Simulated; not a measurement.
# SnAs: the cost of one run

Program: an electronic-structure code. Level of theory: DFT PBE, scalar-relativistic, plane waves, PAW. These are calculated values, not measurements.

**1. The starting structure**

The structure is trigonal, space group R-3m (No. 166). Conventional cell: a = 4.897 Å, b = 4.897 Å, c = 14.774 Å, α = 90.00°, β = 90.00°, γ = 120.00°. Around Sn (site symmetry 3m) lie 1 As at 2.14 Å. As (site symmetry 3m) is surrounded by 1 Sn at 2.14 Å.

Structure file:

```xyz
4
Lattice="2.4486 1.4137 4.9247 -2.4486 1.4137 4.9247 0.0000 -2.8274 4.9247" Properties=species:S:1:pos:R:3 pbc="T T T"
Sn    0.0000    0.0000   11.1558
Sn    0.0000    0.0000    3.6182
As    0.0000    0.0000    9.0123
As    0.0000    0.0000    5.7617
```

Recipe of the guess: random cell by space group and Wyckoff sites (R-3m, No. 166). The dimensions are guesses.

**2. A first look at the guess**

input.yaml reads:

```yaml
crystal:
  lattice:
    - [2.44862726, 1.41371561, 4.92465831]
    - [-2.44862726, 1.41371561, 4.92465831]
    - [0.0, -2.82743122, 4.92465831]
  atoms:
    - { symbol: Sn, position: [0.75509808, 0.75509808, 0.75509808] }
    - { symbol: Sn, position: [0.24490192, 0.24490192, 0.24490192] }
    - { symbol: As, position: [0.61001285, 0.61001285, 0.61001285] }
    - { symbol: As, position: [0.38998715, 0.38998715, 0.38998715] }
basis:
  ecutwfc: 420
kpoints:
  mp_grid: { grid: [6, 6, 6] }
hamiltonian:
  xc: pbe
scf:
  occupations: { method: gaussian, width: 0.1 }
  lower_state_search: "off"
output:
  forces: true
  stress: true
  eigenvalues: true
```

On the command line:

```console
dft run input.yaml --threads 1 --pin off --max-ram 2560MiB --backend cpu --events-out ev --progress --plain --runs-dir out
```

Q: Estimate wall time and peak memory on 1 thread of Arm Neoverse V2, shared host.

About 7.1 s, with a peak of 0.41 GiB.
